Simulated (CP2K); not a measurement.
**GFN2-xTB run of CH3Cl2Si (SMILES [CH2][SiH](Cl)Cl)**

Aim: the vertical ionisation energy of CH3Cl2Si at GFN2-xTB, from 2 runs. 

Program for the calculation: CP2K 2026.2.

7 further runs of the same task are left out: 3 that didn't finish, 4 set aside as unsound or not needed.

## (1) The molecule

CH3Cl2Si: 7 atoms, total charge 0, spin state doublet. SMILES: `[CH2][SiH](Cl)Cl`. Geometry: relaxed at PBE0-D4/def2-TZVP. This is one conformer, not always the lowest.

Bond lengths: C1–Si2 1.823 Å, Si2–Cl3 2.049 Å, Si2–Cl4 2.049 Å, C1–H5 1.085 Å, C1–H6 1.085 Å, Si2–H7 1.475 Å. Angles: C1–Si2–Cl3 110.0°, C1–Si2–Cl4 110.0°, Cl3–Si2–Cl4 107.9°, C1–Si2–H7 112.5°, Cl3–Si2–H7 108.1°, Cl4–Si2–H7 108.2°, Si2–C1–H5 122.1°, Si2–C1–H6 122.1°, H5–C1–H6 115.8°.

## (2) A single-point energy at GFN2-xTB

Input file molecule.xyz:

```xyz
7

C     -0.692700     0.892600     0.197500
Si     0.466300    -0.499500    -0.003900
Cl     1.593800    -0.235400    -1.694300
Cl    -0.574000    -2.252500    -0.209200
H     -1.447700     1.127200    -0.545500
H     -0.668800     1.540600     1.067500
H      1.384500    -0.641000     1.142000
```

Input file calc.inp:

```
&GLOBAL
    PROJECT calc
    RUN_TYPE ENERGY
    PRINT_LEVEL MEDIUM
&END GLOBAL
&FORCE_EVAL
    METHOD Quickstep
    &DFT
        MULTIPLICITY 2
        UNRESTRICTED_KOHN_SHAM T
        &QS
            METHOD XTB
            EPS_DEFAULT 1.0E-10
            &XTB
                GFN_TYPE TBLITE
                &TBLITE
                    METHOD GFN2
                &END TBLITE
                CHECK_ATOMIC_CHARGES F
            &END XTB
        &END QS
        &POISSON
            PERIODIC NONE
            POISSON_SOLVER ANALYTIC
        &END POISSON
        &SCF
            SCF_GUESS ATOMIC
            EPS_SCF 1.0E-06
            MAX_SCF 150
            ADDED_MOS 2
            &DIAGONALIZATION
                ALGORITHM STANDARD
            &END DIAGONALIZATION
            &MIXING
                METHOD DIRECT_P_MIXING
                ALPHA 0.4
            &END MIXING
            &SMEAR ON
                METHOD FERMI_DIRAC
                ELECTRONIC_TEMPERATURE [K] 300
                FIXED_MAGNETIC_MOMENT 1.0
            &END SMEAR
        &END SCF
        &PRINT
            &MOMENTS
                PERIODIC F
                REFERENCE COM
                MAX_MOMENT 1
            &END MOMENTS
            &MO ON
                ENERGIES T
                OCCUPATION_NUMBERS T
                NDIGITS 6
                &EACH
                    QS_SCF 0
                &END EACH
                ADD_LAST NUMERIC
            &END MO
            &HIRSHFELD OFF
            &END HIRSHFELD
        &END PRINT
    &END DFT
    &SUBSYS
        &CELL
            ABC 13 13.8 12.8
            PERIODIC NONE
        &END CELL
        &TOPOLOGY
            COORD_FILE_NAME molecule.xyz
            COORD_FILE_FORMAT XYZ
            &CENTER_COORDINATES
            &END CENTER_COORDINATES
        &END TOPOLOGY
    &END SUBSYS
&END FORCE_EVAL
```

Started as:

```
$ OMP_NUM_THREADS=1 cp2k.psmp -i calc.inp > calc.out 2>&1
```

Log:

```text
CP2K| version string:                                       CP2K version 2026.2
[...]
 GLOBAL| Method name                                                        CP2K
[...]
 GLOBAL| Run type                                                         ENERGY
[...]
                             - Atoms:                                          7
[...]
                             - Spherical basis functions:                     34
[...]
 Number of electrons:                                                         13
[...]
  *** SCF run converged in    20 steps ***
[...]
  Fermi energy:                                                -0.30511808131849
[...]
 TB_DIPOLE| Moment [Debye]         -0.46039812       1.91784360       1.92833008
 TB_DIPOLE| Derivative [a.u.]       0.00000000       0.00000000       0.00000000
[...]
 ENERGY| Total FORCE_EVAL ( QS ) energy [hartree]            -14.508646551266848
[...]
```

Wall time 0.26 s (1 thread of Arm Neoverse V1, shared host).

## (3) The singlet cation, same level

molecule.xyz is that of step 2.

Input file mol.inp:

```
&GLOBAL
  PROJECT mol
  RUN_TYPE ENERGY
  PRINT_LEVEL MEDIUM
&END GLOBAL

&FORCE_EVAL
  METHOD QS
  &DFT
    CHARGE 1
    MULTIPLICITY 1
    &QS
      METHOD XTB
      EPS_DEFAULT 1.0E-10
      &XTB
        GFN_TYPE TBLITE
        &TBLITE
          METHOD GFN2
        &END TBLITE
        CHECK_ATOMIC_CHARGES F
      &END XTB
    &END QS
    &POISSON
      PERIODIC NONE
      POISSON_SOLVER ANALYTIC
    &END POISSON
    &SCF
      SCF_GUESS ATOMIC
      EPS_SCF 1.0E-06
      MAX_SCF 150
      ADDED_MOS 2
      &DIAGONALIZATION
        ALGORITHM STANDARD
      &END DIAGONALIZATION
      &MIXING
        METHOD DIRECT_P_MIXING
        ALPHA 0.4
      &END MIXING
      &SMEAR ON
        METHOD FERMI_DIRAC
        ELECTRONIC_TEMPERATURE [K] 300
      &END SMEAR
    &END SCF
    &PRINT
      &MOMENTS
        PERIODIC F
        REFERENCE COM
        MAX_MOMENT 1
      &END MOMENTS
      &MO ON
        ENERGIES T
        OCCUPATION_NUMBERS T
        NDIGITS 6
        &EACH
          QS_SCF 0
        &END EACH
        ADD_LAST NUMERIC
      &END MO
      &HIRSHFELD OFF
      &END HIRSHFELD
    &END PRINT
  &END DFT
  &SUBSYS
    &CELL
      ABC [angstrom] 13 13.8 12.8
      PERIODIC NONE
    &END CELL
    &TOPOLOGY
      COORD_FILE_NAME molecule.xyz
      COORD_FILE_FORMAT XYZ
      &CENTER_COORDINATES
      &END CENTER_COORDINATES
    &END TOPOLOGY
  &END SUBSYS
&END FORCE_EVAL
```

Started as:

```
$ OMP_NUM_THREADS=1 cp2k.psmp mol.inp > mol.out
```

Log:

```text
CP2K| version string:                                       CP2K version 2026.2
[...]
 GLOBAL| Method name                                                        CP2K
[...]
 GLOBAL| Run type                                                         ENERGY
[...]
                             - Atoms:                                          7
[...]
                             - Spherical basis functions:                     34
[...]
 Number of electrons:                                                         24
[...]
  *** SCF run converged in    55 steps ***
[...]
  Fermi energy:                                                -0.62206413857614
[...]
 TB_DIPOLE| Moment [Debye]         -1.65712986       4.02306963       3.02095359
 TB_DIPOLE| Derivative [a.u.]       0.00000000       0.00000000       0.00000000
[...]
 ENERGY| Total FORCE_EVAL ( QS ) energy [hartree]            -13.995634717437749
[...]
```

Wall time 0.3 s (1 thread of Arm Neoverse V1, shared host).

## (4) Outcome

At GFN2-xTB:

```
                                                   quantity          value
                             doublet CH3Cl2Si: total energy   -14.50865 Eh
doublet CH3Cl2Si: dipole moment (from atomic charges alone)         2.76 D
       doublet CH3Cl2Si: HOMO energy (highest over α and β)      -10.77 eV
        doublet CH3Cl2Si: LUMO energy (lowest over α and β)       -9.62 eV
                        doublet CH3Cl2Si: dispersion energy  -13.28 kJ/mol
                               singlet cation: total energy   -13.99563 Eh
                                singlet cation: HOMO energy      -17.02 eV
                                singlet cation: LUMO energy      -16.84 eV
                              singlet cation: HOMO–LUMO gap        0.18 eV
                          singlet cation: dispersion energy  -11.43 kJ/mol
         vertical ionisation energy (to the singlet cation)      13.960 eV
```

What this shows: Removing an electron at fixed nuclei costs 13.96 eV (322 kcal/mol). Only the singlet of the ionised species was computed; a triplet could lie lower. xTB total energies overstate such differences by several eV unless an empirical shift is taken off; none is applied here. The dipole (doublet CH3Cl2Si) comes from point charges on the atoms alone, without atomic dipoles, so it is partial.
